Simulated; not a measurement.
# Ag started in the widest void in zincblende GaN, 65 atoms, charge +1

Wanted: path and barrier of the jump (PBEsol and HSE06).

Program: an electronic-structure code, PAW, plane waves. These are calculated values, not measurements.

## Step 1: The starting cell

65 atoms (32 Ga, 32 N, 1 Ag); a = 8.996 Å, b = 8.996 Å, c = 8.996 Å, α = 90.00°, β = 90.00°, γ = 90.00°. All atoms were shaken off their sites by about 0.02 Å along each axis. Defect site 1: (0.375, 0.375, 0.375).

Steps to follow: (2) PBEsol relaxation at the single k point (¼, ¼, ¼), on 1 × NVIDIA GB200 with 8 threads of Arm Neoverse-V2; (3) HSE06 single point at the single k point (¼, ¼, ¼), on 1 × NVIDIA GB200 with 8 threads of Arm Neoverse-V2; (4) PBEsol band at the single k point (¼, ¼, ¼), on 1 × NVIDIA GB200 with 8 threads of Arm Neoverse-V2; (5) HSE06 single point at the single k point (¼, ¼, ¼), on 1 × NVIDIA GB200 with 8 threads of Arm Neoverse-V2.

## Step 2: Relaxation of the positions (PBEsol)

Input file in.yaml:

```yaml
crystal:
  lattice:
    - [8.996242, 0.000000, 0.000000]
    - [0.000000, 8.996242, 0.000000]
    - [0.000000, 0.000000, 8.996242]
  atoms:
    - { symbol: Ga, position: [0.998680, 0.003424, 0.001074] }
    - { symbol: Ga, position: [0.001768, 0.998339, 0.501666] }
    - { symbol: Ga, position: [0.002637, 0.500692, 0.000123] }
    - { symbol: Ga, position: [0.001294, 0.499230, 0.501378] }
    - { symbol: Ga, position: [0.498922, 0.000199, 0.002124] }
    - { symbol: Ga, position: [0.500509, 0.000245, 0.500226] }
    - { symbol: Ga, position: [0.502616, 0.500669, 0.998895] }
    - { symbol: Ga, position: [0.499961, 0.501101, 0.496667] }
    - { symbol: Ga, position: [0.249982, 0.250020, 0.002214] }
    - { symbol: Ga, position: [0.250452, 0.252114, 0.499392] }
    - { symbol: Ga, position: [0.251970, 0.754566, 0.000731] }
    - { symbol: Ga, position: [0.248157, 0.751681, 0.501245] }
    - { symbol: Ga, position: [0.744962, 0.248640, 0.999859] }
    - { symbol: Ga, position: [0.747566, 0.248168, 0.505907] }
    - { symbol: Ga, position: [0.749588, 0.752432, 0.002402] }
    - { symbol: Ga, position: [0.751575, 0.751632, 0.499432] }
    - { symbol: Ga, position: [0.252622, 0.998167, 0.249072] }
    - { symbol: Ga, position: [0.253801, 0.000563, 0.745796] }
    - { symbol: Ga, position: [0.249970, 0.497164, 0.249360] }
    - { symbol: Ga, position: [0.247259, 0.499608, 0.748093] }
    - { symbol: Ga, position: [0.751617, 0.997832, 0.248732] }
    - { symbol: Ga, position: [0.748849, 0.002435, 0.750932] }
    - { symbol: Ga, position: [0.748183, 0.499696, 0.250635] }
    - { symbol: Ga, position: [0.753994, 0.504536, 0.750422] }
    - { symbol: Ga, position: [0.998470, 0.248035, 0.252226] }
    - { symbol: Ga, position: [0.997305, 0.254779, 0.748375] }
    - { symbol: Ga, position: [0.001238, 0.749622, 0.247552] }
    - { symbol: Ga, position: [0.000537, 0.744762, 0.748330] }
    - { symbol: Ga, position: [0.501021, 0.251262, 0.255111] }
    - { symbol: Ga, position: [0.501250, 0.248810, 0.747788] }
    - { symbol: Ga, position: [0.498498, 0.748852, 0.251236] }
    - { symbol: Ga, position: [0.502711, 0.750498, 0.752254] }
    - { symbol: N, position: [0.123587, 0.125070, 0.125477] }
    - { symbol: N, position: [0.125564, 0.128006, 0.624429] }
    - { symbol: N, position: [0.118835, 0.622566, 0.119146] }
    - { symbol: N, position: [0.125747, 0.624757, 0.622770] }
    - { symbol: N, position: [0.622625, 0.130310, 0.124559] }
    - { symbol: N, position: [0.624018, 0.126389, 0.625252] }
    - { symbol: N, position: [0.626239, 0.625656, 0.124471] }
    - { symbol: N, position: [0.627367, 0.623707, 0.623085] }
    - { symbol: N, position: [0.375810, 0.377269, 0.122648] }
    - { symbol: N, position: [0.378006, 0.370944, 0.622293] }
    - { symbol: N, position: [0.378029, 0.878391, 0.122759] }
    - { symbol: N, position: [0.373672, 0.873952, 0.622848] }
    - { symbol: N, position: [0.873418, 0.374061, 0.122820] }
    - { symbol: N, position: [0.875734, 0.372764, 0.625513] }
    - { symbol: N, position: [0.874663, 0.870445, 0.124577] }
    - { symbol: N, position: [0.871723, 0.874090, 0.624146] }
    - { symbol: N, position: [0.378849, 0.124806, 0.375584] }
    - { symbol: N, position: [0.376470, 0.126973, 0.875344] }
    - { symbol: N, position: [0.375408, 0.626477, 0.373476] }
    - { symbol: N, position: [0.375149, 0.625243, 0.873425] }
    - { symbol: N, position: [0.874891, 0.125528, 0.374634] }
    - { symbol: N, position: [0.874589, 0.125625, 0.871704] }
    - { symbol: N, position: [0.875806, 0.626863, 0.373401] }
    - { symbol: N, position: [0.875074, 0.624366, 0.869760] }
    - { symbol: N, position: [0.125573, 0.377090, 0.374009] }
    - { symbol: N, position: [0.123898, 0.377232, 0.875855] }
    - { symbol: N, position: [0.123176, 0.875646, 0.371103] }
    - { symbol: N, position: [0.126163, 0.877473, 0.871782] }
    - { symbol: N, position: [0.622204, 0.375069, 0.377409] }
    - { symbol: N, position: [0.622084, 0.376660, 0.875728] }
    - { symbol: N, position: [0.627836, 0.876132, 0.374441] }
    - { symbol: N, position: [0.623397, 0.873581, 0.878515] }
    - { symbol: Ag, position: [0.374690, 0.377153, 0.376033] }
  symmetry: { detect: false }
kpoints:
  mp_grid: { grid: [1, 1, 1], shift: [0.25, 0.25, 0.25] }
hamiltonian:
  xc: pbesol
total_charge: 1
scf:
  occupations: { method: fermi_dirac, width: 0.01 }
relax:
  f_tol: 0.03
  max_steps: 80
  escape_saddle: false
  adjacent_minimum: "off"
output:
  forces: true
  eigenvalues: true
  populations: true
  charged_corrections: { epsilon: 9.7 }
```

Command:

```
dft run in.yaml --threads 8 --pin off --max-ram 118750MiB --runs-dir r --events-out ev --progress --plain --backend cuda --devices 0, --max-vram 170GiB
```

Only the run's report was kept, not its log:

| item | value |
| --- | --- |
| plane waves | 14147 |
| k points | 1 |
| bands | 362 |
| electrons | 594 |
| SCF iterations of the last step | 6 |
| free energy (eV) | -139456.3526 |
| E at zero smearing (eV) | -139456.3526 |
| Fermi energy (eV) | 11.574 |
| largest force (eV/Å) | 0.020 on atom 65 |
| monopole term (eV) | 0.234 |

Wall time 5.8 s (1 × NVIDIA GB200 with 8 threads of Arm Neoverse-V2, shared host); peak host memory 1.9 GiB.

Recorded steps of the relaxation:

| accepted step | energy change (eV) | largest force component (eV/Å) | SCF cycles |
| --- | --- | --- | --- |
| 1 | 0.000 | 8.826 | 6 |
| 2 | -7.164 | 2.417 | 6 |
| 3 | -8.587 | 0.659 | 6 |
| 4 | -8.717 | 0.044 | 6 |
| 5 | -8.717 | 0.045 | 6 |
| 6 | -8.718 | 0.015 | 6 |

Largest shifts, less the median shift:

| atom | shift (Å) | dx | dy | dz |
| --- | --- | --- | --- | --- |
| Ga8 | 0.326 | 0.184 | 0.169 | 0.209 |
| Ga29 | 0.315 | 0.152 | -0.177 | -0.211 |
| Ga19 | 0.312 | -0.173 | 0.194 | -0.173 |
| Ga10 | 0.301 | -0.168 | -0.188 | 0.165 |
| N37 | 0.203 | 0.113 | -0.140 | -0.094 |
| N40 | 0.195 | 0.087 | 0.123 | 0.123 |
| N34 | 0.184 | -0.102 | -0.121 | 0.095 |
| N35 | 0.140 | -0.046 | 0.122 | -0.051 |

Distances from the placed atom Ag65:

| atom | before (Å) | after (Å) | own shift (Å) |
| --- | --- | --- | --- |
| Ga8 | 1.921 | 2.239 | 0.325 |
| Ga19 | 1.930 | 2.241 | 0.313 |
| Ga10 | 1.935 | 2.246 | 0.300 |
| Ga29 | 1.938 | 2.247 | 0.316 |
| N51 | 2.243 | 2.322 | 0.086 |
| N42 | 2.216 | 2.333 | 0.123 |
| N61 | 2.227 | 2.337 | 0.120 |
| N57 | 2.241 | 2.347 | 0.099 |

Spacing of the frontier levels at the single k point (¼, ¼, ¼): 2.40 eV (10.370 to 12.773 eV).

## Step 3: HSE06 single point

Input file in.yaml:

```yaml
crystal:
  lattice:
    - [8.996242, 0.000000, 0.000000]
    - [0.000000, 8.996242, 0.000000]
    - [0.000000, 0.000000, 8.996242]
  atoms:
    - { symbol: Ga, position: [0.999652, 0.999986, 0.999198] }
    - { symbol: Ga, position: [0.995906, 0.996197, 0.498702] }
    - { symbol: Ga, position: [0.995690, 0.499424, 0.995235] }
    - { symbol: Ga, position: [0.997660, 0.502030, 0.501266] }
    - { symbol: Ga, position: [0.499178, 0.996263, 0.995507] }
    - { symbol: Ga, position: [0.501876, 0.997798, 0.501393] }
    - { symbol: Ga, position: [0.501801, 0.502071, 0.997123] }
    - { symbol: Ga, position: [0.520438, 0.519806, 0.519788] }
    - { symbol: Ga, position: [0.247903, 0.248178, 0.996747] }
    - { symbol: Ga, position: [0.231788, 0.231214, 0.517531] }
    - { symbol: Ga, position: [0.250541, 0.754535, 0.995282] }
    - { symbol: Ga, position: [0.248212, 0.752965, 0.501459] }
    - { symbol: Ga, position: [0.753947, 0.250807, 0.995552] }
    - { symbol: Ga, position: [0.752811, 0.248359, 0.501582] }
    - { symbol: Ga, position: [0.750166, 0.750508, 0.999486] }
    - { symbol: Ga, position: [0.754605, 0.754911, 0.498840] }
    - { symbol: Ga, position: [0.247944, 0.997518, 0.247501] }
    - { symbol: Ga, position: [0.250513, 0.996267, 0.753535] }
    - { symbol: Ga, position: [0.230741, 0.518691, 0.229986] }
    - { symbol: Ga, position: [0.248263, 0.502155, 0.752162] }
    - { symbol: Ga, position: [0.753955, 0.996344, 0.250040] }
    - { symbol: Ga, position: [0.750279, 0.000146, 0.749831] }
    - { symbol: Ga, position: [0.752682, 0.502192, 0.247781] }
    - { symbol: Ga, position: [0.754624, 0.499627, 0.754136] }
    - { symbol: Ga, position: [0.997224, 0.248173, 0.247429] }
    - { symbol: Ga, position: [0.995961, 0.250811, 0.753531] }
    - { symbol: Ga, position: [0.995769, 0.754527, 0.250069] }
    - { symbol: Ga, position: [0.999952, 0.750479, 0.749681] }
    - { symbol: Ga, position: [0.517912, 0.231581, 0.231461] }
    - { symbol: Ga, position: [0.502075, 0.248352, 0.752346] }
    - { symbol: Ga, position: [0.501982, 0.752986, 0.247725] }
    - { symbol: Ga, position: [0.499330, 0.754924, 0.754128] }
    - { symbol: N, position: [0.124299, 0.124533, 0.123818] }
    - { symbol: N, position: [0.114256, 0.114571, 0.634867] }
    - { symbol: N, position: [0.113755, 0.636129, 0.113282] }
    - { symbol: N, position: [0.124574, 0.625713, 0.624998] }
    - { symbol: N, position: [0.635179, 0.114737, 0.113931] }
    - { symbol: N, position: [0.625569, 0.124714, 0.625090] }
    - { symbol: N, position: [0.625493, 0.625723, 0.124091] }
    - { symbol: N, position: [0.637084, 0.637391, 0.636605] }
    - { symbol: N, position: [0.374454, 0.374987, 0.114303] }
    - { symbol: N, position: [0.375814, 0.375713, 0.634967] }
    - { symbol: N, position: [0.374946, 0.875197, 0.122634] }
    - { symbol: N, position: [0.375036, 0.875466, 0.626460] }
    - { symbol: N, position: [0.874848, 0.375244, 0.122631] }
    - { symbol: N, position: [0.875177, 0.375360, 0.626457] }
    - { symbol: N, position: [0.874808, 0.875378, 0.122908] }
    - { symbol: N, position: [0.875270, 0.875531, 0.626295] }
    - { symbol: N, position: [0.374678, 0.115243, 0.374241] }
    - { symbol: N, position: [0.374934, 0.123359, 0.874427] }
    - { symbol: N, position: [0.375582, 0.635895, 0.375043] }
    - { symbol: N, position: [0.375040, 0.627212, 0.874671] }
    - { symbol: N, position: [0.874892, 0.123360, 0.374469] }
    - { symbol: N, position: [0.874941, 0.123748, 0.874524] }
    - { symbol: N, position: [0.875158, 0.627210, 0.374578] }
    - { symbol: N, position: [0.875163, 0.627143, 0.874700] }
    - { symbol: N, position: [0.114773, 0.374924, 0.373936] }
    - { symbol: N, position: [0.123092, 0.375241, 0.874391] }
    - { symbol: N, position: [0.123081, 0.875191, 0.374487] }
    - { symbol: N, position: [0.123343, 0.875348, 0.874367] }
    - { symbol: N, position: [0.635384, 0.375786, 0.375307] }
    - { symbol: N, position: [0.626952, 0.375360, 0.874701] }
    - { symbol: N, position: [0.626947, 0.875473, 0.374562] }
    - { symbol: N, position: [0.626741, 0.875564, 0.874846] }
    - { symbol: Ag, position: [0.375616, 0.377798, 0.375626] }
  symmetry: { detect: false }
kpoints:
  mp_grid: { grid: [1, 1, 1], shift: [0.25, 0.25, 0.25] }
hamiltonian:
  xc: hse06
total_charge: 1
scf:
  occupations: { method: fermi_dirac, width: 0.01 }
output:
  forces: true
  eigenvalues: true
  populations: true
  charged_corrections: { epsilon: 9.7 }
  eigenstates: { kpoints: [[0.25, 0.25, 0.25]], e_range: [-6.0, 6.0], localisation: true }
```

Command:

```
dft run in.yaml --threads 8 --pin off --max-ram 118750MiB --runs-dir r --events-out ev --progress --plain --backend cuda --devices 0, --max-vram 170GiB
```

Only the run's report was kept, not its log:

| item | value |
| --- | --- |
| plane waves | 14147 |
| k points | 1 |
| bands | 362 |
| electrons | 594 |
| SCF iterations | 17 |
| outer exchange loops | 2 |
| free energy (eV) | -140985.1285 |
| E at zero smearing (eV) | -140985.1285 |
| Fermi energy (eV) | 11.508 |
| largest force (eV/Å) | 0.158 on atom 40 |
| monopole term (eV) | 0.234 |

Wall time 14 s (1 × NVIDIA GB200 with 8 threads of Arm Neoverse-V2, shared host); peak host memory 3.1 GiB.

Top filled level 9.642 eV, lowest empty level 13.368 eV: 3.73 eV apart at the single k point (¼, ¼, ¼).

Frontier states and how far they spread:

| level (eV) | spin | filling | atoms sharing it | main element | its share | largest atom |
| --- | --- | --- | --- | --- | --- | --- |
| -0.49 | both | 2.00 | 41.3 | N | 0.84 | – |
| -0.49 | both | 2.00 | 41.4 | N | 0.84 | – |
| 0.00 | both | 2.00 | 10.6 | N | 0.68 | Ag65 (0.20) |
| 0.00 | both | 2.00 | 10.6 | N | 0.68 | Ag65 (0.20) |
| 3.73 | both | 0.00 | 55.3 | N | 0.57 | – |

The largest force by HSE06 is 0.16 eV/Å, on N40: the geometry is not this level's minimum.

## Step 4: Nudged elastic band for the jump

in.yaml, as its differences from that of step 3:

```diff
@@ -75,3 +75,3 @@
 hamiltonian:
-  xc: hse06
+  xc: pbesol
 total_charge: 1
@@ -79,7 +79,72 @@
   occupations: { method: fermi_dirac, width: 0.01 }
-output:
-  forces: true
-  eigenvalues: true
-  populations: true
-  charged_corrections: { epsilon: 9.7 }
-  eigenstates: { kpoints: [[0.25, 0.25, 0.25]], e_range: [-6.0, 6.0], localisation: true }
+neb:
+  images: 5
+  f_tol: 0.06
+  max_iterations: 90
+  relax_end_points: true
+  final_atoms:
+    - { symbol: Ga, position: [0.999652, 0.999986, 0.999198] }
+    - { symbol: Ga, position: [0.995906, 0.996197, 0.498702] }
+    - { symbol: Ga, position: [0.995690, 0.499424, 0.995235] }
+    - { symbol: Ga, position: [0.997660, 0.502030, 0.501266] }
+    - { symbol: Ga, position: [0.499178, 0.996263, 0.995507] }
+    - { symbol: Ga, position: [0.501876, 0.997798, 0.501393] }
+    - { symbol: Ga, position: [0.501801, 0.502071, 0.997123] }
+    - { symbol: Ga, position: [0.520438, 0.519806, 0.519788] }
+    - { symbol: Ga, position: [0.247903, 0.248178, 0.996747] }
+    - { symbol: Ga, position: [0.231788, 0.231214, 0.517531] }
+    - { symbol: Ga, position: [0.250541, 0.754535, 0.995282] }
+    - { symbol: Ga, position: [0.248212, 0.752965, 0.501459] }
+    - { symbol: Ga, position: [0.753947, 0.250807, 0.995552] }
+    - { symbol: Ga, position: [0.752811, 0.248359, 0.501582] }
+    - { symbol: Ga, position: [0.750166, 0.750508, 0.999486] }
+    - { symbol: Ga, position: [0.754605, 0.754911, 0.498840] }
+    - { symbol: Ga, position: [0.247944, 0.997518, 0.247501] }
+    - { symbol: Ga, position: [0.250513, 0.996267, 0.753535] }
+    - { symbol: Ga, position: [0.230741, 0.518691, 0.229986] }
+    - { symbol: Ga, position: [0.248263, 0.502155, 0.752162] }
+    - { symbol: Ga, position: [0.753955, 0.996344, 0.250040] }
+    - { symbol: Ga, position: [0.750279, 0.000146, 0.749831] }
+    - { symbol: Ga, position: [0.752682, 0.502192, 0.247781] }
+    - { symbol: Ga, position: [0.754624, 0.499627, 0.754136] }
+    - { symbol: Ga, position: [0.997224, 0.248173, 0.247429] }
+    - { symbol: Ga, position: [0.995961, 0.250811, 0.753531] }
+    - { symbol: Ga, position: [0.995769, 0.754527, 0.250069] }
+    - { symbol: Ga, position: [0.999952, 0.750479, 0.749681] }
+    - { symbol: Ga, position: [0.517912, 0.231581, 0.231461] }
+    - { symbol: Ga, position: [0.502075, 0.248352, 0.752346] }
+    - { symbol: Ga, position: [0.501982, 0.752986, 0.247725] }
+    - { symbol: Ga, position: [0.499330, 0.754924, 0.754128] }
+    - { symbol: N, position: [0.124299, 0.124533, 0.123818] }
+    - { symbol: N, position: [0.114256, 0.114571, 0.634867] }
+    - { symbol: N, position: [0.113755, 0.636129, 0.113282] }
+    - { symbol: N, position: [0.124574, 0.625713, 0.624998] }
+    - { symbol: N, position: [0.635179, 0.114737, 0.113931] }
+    - { symbol: N, position: [0.625569, 0.124714, 0.625090] }
+    - { symbol: N, position: [0.625493, 0.625723, 0.124091] }
+    - { symbol: N, position: [0.637084, 0.637391, 0.636605] }
+    - { symbol: N, position: [0.374454, 0.374987, 0.114303] }
+    - { symbol: N, position: [0.375814, 0.375713, 0.634967] }
+    - { symbol: N, position: [0.374946, 0.875197, 0.122634] }
+    - { symbol: N, position: [0.375036, 0.875466, 0.626460] }
+    - { symbol: N, position: [0.874848, 0.375244, 0.122631] }
+    - { symbol: N, position: [0.875177, 0.375360, 0.626457] }
+    - { symbol: N, position: [0.874808, 0.875378, 0.122908] }
+    - { symbol: N, position: [0.875270, 0.875531, 0.626295] }
+    - { symbol: N, position: [0.374678, 0.115243, 0.374241] }
+    - { symbol: N, position: [0.374934, 0.123359, 0.874427] }
+    - { symbol: N, position: [0.375582, 0.635895, 0.375043] }
+    - { symbol: N, position: [0.375040, 0.627212, 0.874671] }
+    - { symbol: N, position: [0.874892, 0.123360, 0.374469] }
+    - { symbol: N, position: [0.874941, 0.123748, 0.874524] }
+    - { symbol: N, position: [0.875158, 0.627210, 0.374578] }
+    - { symbol: N, position: [0.875163, 0.627143, 0.874700] }
+    - { symbol: N, position: [0.114773, 0.374924, 0.373936] }
+    - { symbol: N, position: [0.123092, 0.375241, 0.874391] }
+    - { symbol: N, position: [0.123081, 0.875191, 0.374487] }
+    - { symbol: N, position: [0.123343, 0.875348, 0.874367] }
+    - { symbol: N, position: [0.635384, 0.375786, 0.375307] }
+    - { symbol: N, position: [0.626952, 0.375360, 0.874701] }
+    - { symbol: N, position: [0.626947, 0.875473, 0.374562] }
+    - { symbol: N, position: [0.626741, 0.875564, 0.874846] }
+    - { symbol: Ag, position: [0.250616, 0.252798, 0.250626] }
```

Command:

```
dft run in.yaml --threads 8 --pin off --max-ram 118750MiB --runs-dir r --events-out ev --progress --plain --backend cuda --devices 0, --max-vram 170GiB
```

The log of this run was not kept. Its report gave:

| item | value |
| --- | --- |
| plane waves | 14147 |
| k points | 1 |
| bands | 362 |
| electrons | 594 |
| SCF iterations of the last step | 6 |
| free energy (eV) | -139456.3441 |
| E at zero smearing (eV) | -139456.3441 |
| Fermi energy (eV) | 11.551 |
| largest force (eV/Å) | 0.071 on atom 65 |

It took 23 s on 1 × NVIDIA GB200 with 8 threads of Arm Neoverse-V2, shared host; peak host memory 2.5 GiB.

The converged band, image by image:

| image | path (Å) | energy (eV) | Ag65: x | y | z (Å) |
| --- | --- | --- | --- | --- | --- |
| 0 | 0.00 | 0.000 | 3.380 | 3.399 | 3.380 |
| 1 | 0.35 | 0.009 | 3.257 | 3.268 | 3.255 |
| 2 | 0.79 | -0.086 | 3.057 | 3.065 | 3.054 |
| 3 | 1.22 | -0.287 | 2.826 | 2.834 | 2.823 |
| 4 | 1.66 | -0.564 | 2.594 | 2.601 | 2.591 |
| 5 | 2.10 | -0.793 | 2.389 | 2.394 | 2.385 |
| 6 | 2.53 | -0.885 | 2.222 | 2.226 | 2.218 |

At the highest image the nearest atoms to Ag65 are Ga19 at 2.23 Å, Ga10 at 2.23 Å, Ga29 at 2.23 Å, N57 at 2.25 Å, N41 at 2.25 Å.

The barrier read from these images is 0.01 eV, at the single k point (¼, ¼, ¼) in a cell of 65 atoms.

[end of part 1 of 2]
